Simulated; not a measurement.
# Tm3CdIr: what a guessed cell relaxes into, part 2 of 2

The task: take a trial cell of Tm3CdIr to zero force and stress.

DFT PBE, scalar-relativistic, plane waves, PAW; 4f electrons in the core of a trivalent norm-conserving potential. The steps go on from the part before.

**4. Spin check on a coarse mesh**

File input.yaml:

```yaml
crystal:
  lattice:
    - [5.3237046693, 0.0, 0.0]
    - [0.0, 5.3237046693, 0.0]
    - [0.0, 0.0, 5.3237046693]
  atoms:
    - { symbol: Tm, position: [0.0, 0.5, 0.5] }
    - { symbol: Tm, position: [0.5, 0.0, 0.5] }
    - { symbol: Tm, position: [0.5, 0.5, 0.0] }
    - { symbol: Cd, position: [0.5, 0.5, 0.5] }
    - { symbol: Ir, position: [0.0, 0.0, 0.0], spin: 1.0 }
basis:
  ecutwfc: 690
kpoints:
  mp_grid: { grid: [4, 4, 4] }
hamiltonian:
  xc: pbe
  pseudopotentials:
    kind: paw
    paw: { Tm: "pseudopotentials/pbe/nc/lanthanide_3plus/Tm.nc.paw" }
scf:
  occupations: { method: gaussian, width: 0.1 }
  lower_state_search: "off"
output:
  forces: true
  stress: true
  eigenvalues: true
  populations: true
magnetization:
  spin_polarized: true
```

Run with:

```bash
dft run input.yaml --threads 1 --pin off --max-ram 2560MiB --backend cpu --events-out ev --progress --plain --runs-dir out
```

The program printed, shortened:

```text
[...]
SCF converged after 18 iterations
Magnetization: 0.0000 μB (35.0000 up, 35.0000 down)
Absolute magnetization: 0.0000 μB (∫|ρ↑−ρ↓|, with the PAW one-centre terms)
Spin contamination: 0.0000 ħ² per cell (⟨S²⟩ above its minimum at these occupations)
Per-site moments (μB) at R_I (Å): [(1.3208739746688335e-6, 1.098014088043125), (1.32087397476107e-6, 1.098014088043125), (1.320873974657845e-6, 1.098014088043125), (-7.655437797382825e-8, 1.098014088043125), (-1.320794191850636e-5, 1.552826414987313)]
Free energy (F): -23928.905581 eV
[...]
E sigma→0 (E₀):  -23928.891138 eV
Entropy (-TS):   -0.028887 eV (-5.777 meV/atom)
Fermi energy:    9.963666 eV
[...]
--- Forces (eV/Å), atoms counted from 1 ---
  atom   1  Tm     0.00000000     0.00000000     0.00000000
  atom   2  Tm    -0.00000000    -0.00000000     0.00000000
  atom   3  Tm    -0.00000000     0.00000000    -0.00000000
  atom   4  Cd     0.00000000     0.00000000    -0.00000000
  atom   5  Ir    -0.00000000     0.00000000     0.00000000
[...]
--- Stress (GPa, compression-positive) ---
        0.341540       0.000000       0.000000
        0.000000       0.341540       0.000000
        0.000000       0.000000       0.341540
  P = ⅓ Tr σ = 0.3415 GPa (3.415 kbar)
--- Band table (eV; the first three rows and the last of 20) ---
[...]
--- Löwdin populations: 5 sites ---
  site symbol       q [e]    m [muB]
     0     Tm     11.0960     0.0000
     1     Tm     11.0960     0.0000
     2     Tm     11.0960     0.0000
     3     Cd     18.8335    -0.0000
     4     Ir     17.2542    -0.0000
  spilling = 0.008918 (of n_electrons = 70.000000)
```

It took 62 s on 1 thread of Intel Xeon at 2.50GHz (Skylake/Cascade Lake), shared host; peak memory 0.67 GiB.

By site:

```
atom  Löwdin electrons
 Tm1             11.10
 Tm2             11.10
 Tm3             11.10
 Cd4             18.83
 Ir5             17.25
```

The Löwdin counts miss 0.62 of the 70 electrons, which the atomic orbitals do not span, so they are no charges.

The same cell is solved with trial moments on Ir. The largest site moment that stays is 0.00 μB and the cell's total 0.00 μB. The workflow keeps spin only above 0.25 μB on a site, so the next run goes without spin.

**5. Relaxation on the finer mesh**

The end of the coarse run is made exact in the group found at a tolerance of 0.06 Å and reduced to its primitive cell.

input.yaml: that of step 4 with these lines changed.

```diff
@@ -10,3 +10,3 @@
     - { symbol: Cd, position: [0.5, 0.5, 0.5] }
-    - { symbol: Ir, position: [0.0, 0.0, 0.0], spin: 1.0 }
+    - { symbol: Ir, position: [0.0, 0.0, 0.0] }
 basis:
@@ -14,3 +14,3 @@
 kpoints:
-  mp_grid: { grid: [4, 4, 4] }
+  mp_grid: { grid: [8, 8, 8] }
 hamiltonian:
@@ -22,3 +22,2 @@
   occupations: { method: gaussian, width: 0.1 }
-  lower_state_search: "off"
 output:
@@ -27,4 +26,6 @@
   eigenvalues: true
-  populations: true
-magnetization:
-  spin_polarized: true
+relax:
+  adjacent_minimum: "off"
+  f_tol: 0.01
+  max_steps: 80
+  cell: { stress_tol: 0.05 }
```

Run with:

```bash
dft run input.yaml --threads 1 --pin off --max-ram 2560MiB --backend cpu --events-out ev --progress --plain --runs-dir out
```

The program printed, shortened:

```text
Warning: RAYON_NUM_THREADS=1 ignored (pool sized by the plan → 1); use --threads N
Tm: read from a norm-conserving record beside PAW files; such a site has no one-centre terms, and under a hybrid no exact exchange with its core (scaled_semilocal), whatever hamiltonian.pseudopotentials.frozen_core_exchange says
[...]
[... 5 set-up lines as earlier in the session ...]
[...]
Crystal: 5 atoms, lattice volume = 150.884 Å³
Basis set: ecut = 690 eV, 6235 PW (Γ), exchange–correlation on 96×96×96 points (8 copies of the dense FFT grid, shifted against one another)
[...]
        0.000000      -0.000000       0.017918
  P = ⅓ Tr σ = 0.0179 GPa (0.179 kbar)
--- Band table (eV; the first three rows and the last of 35) ---
[...]
--- Relaxed structure (3 steps of the walk, 3 accepted, 1 SCFs on fresh bases) ---
  F+E_penalty+E_count = -23928.86086320 eV   max|allowed force component| = 8.646e-29 eV/Å   (the final SCF, on the basis selected at the relaxed cell)
  cell:  # Å, volume = 152.3292 Å³
    - [5.340653894592622, -3.6913657267422018e-34, -2.5679065925163143e-34]
    - [-4.333342374871281e-34, 5.340653894592622, 0.0]
    - [-1.925929944387236e-34, 0.0, 5.340653894592622]
  atoms:
    - { symbol: Tm, position: [-3.497061529744399e-35, 0.49999999999999994, 0.49999999999999994] }
    - { symbol: Tm, position: [0.49999999999999994, -6.029416431235734e-36, 0.49999999999999994] }
    - { symbol: Tm, position: [0.49999999999999994, 0.49999999999999994, 2.472060736661376e-35] }
    - { symbol: Cd, position: [0.49999999999999994, 0.49999999999999994, 0.49999999999999994] }
    - { symbol: Ir, position: [-5.908828102249224e-35, -3.0147082154704636e-35, -5.4264747877772143e-36] }
```

Run time: 3.6 min. Hardware: 1 thread of Intel Xeon at 2.50GHz (Skylake/Cascade Lake), shared host; peak memory 0.7 GiB.

The steps of the relaxation:

| step | energy from step 1 (eV/cell) | largest force component (eV/Å) | pressure (GPa) | volume (Å³) |
| --- | --- | --- | --- | --- |
| 1 | 0.0000 | 0.0000 | 0.50 | 150.88 |
| 2 | 0.0002 | 0.0000 | -0.13 | 152.72 |
| 3 | -0.0005 | 0.0000 | 0.00 | 152.33 |
| 4 | -0.0025 | 0.0000 | 0.02 | 152.33 |

Step 1 is the start. Step 4 repeats the geometry before it on a plane-wave basis chosen anew for that cell, so its energy need not be comparable with the rows above.

|  | before | after | change |
| --- | --- | --- | --- |
| a (Å) | 5.324 | 5.341 | +0.3 % |
| b (Å) | 5.324 | 5.341 | +0.3 % |
| c (Å) | 5.324 | 5.341 | +0.3 % |
| volume (Å³/atom) | 30.18 | 30.47 | +1.0 % |
| shortest distance (Å) | 2.662 | 2.670 | +0.3 % |
| space group (0.01 Å) | Pm-3m | Pm-3m | same |

Forces and stress were held to the start's 48 operations: a distortion of lower symmetry was not tested.

**6. Outcome**

What follows sums up all 2 parts. Changes of volume or cell count from the first structure of part 1.

| quantity | value |
| --- | --- |
| symmetry at the end (tolerance 0.05 Å) | space group Pm-3m (No. 221) |
| conventional cell | a = 5.341 Å, b = 5.341 Å, c = 5.341 Å, α = 90.00°, β = 90.00°, γ = 90.00° |
| volume | 30.47 Å³/atom |
| energy over the elements | +0.90 eV/atom |
| gap on the mesh | none (metal) |

What this shows: The space group Pm-3m (No. 221) is kept, and the volume per atom grows by 36.5 % from the first guess. The formation energy is positive, so the separate elements lie lower. No finished test with a distortion of lower symmetry is shown, so the end may be a saddle point. Spin-orbit coupling is left out for Ir, Tm. The lanthanide's 4f electrons sit in the core of its potential, so it is trivalent by construction and shows no f bands or moments. Other magnetic orders were not searched.

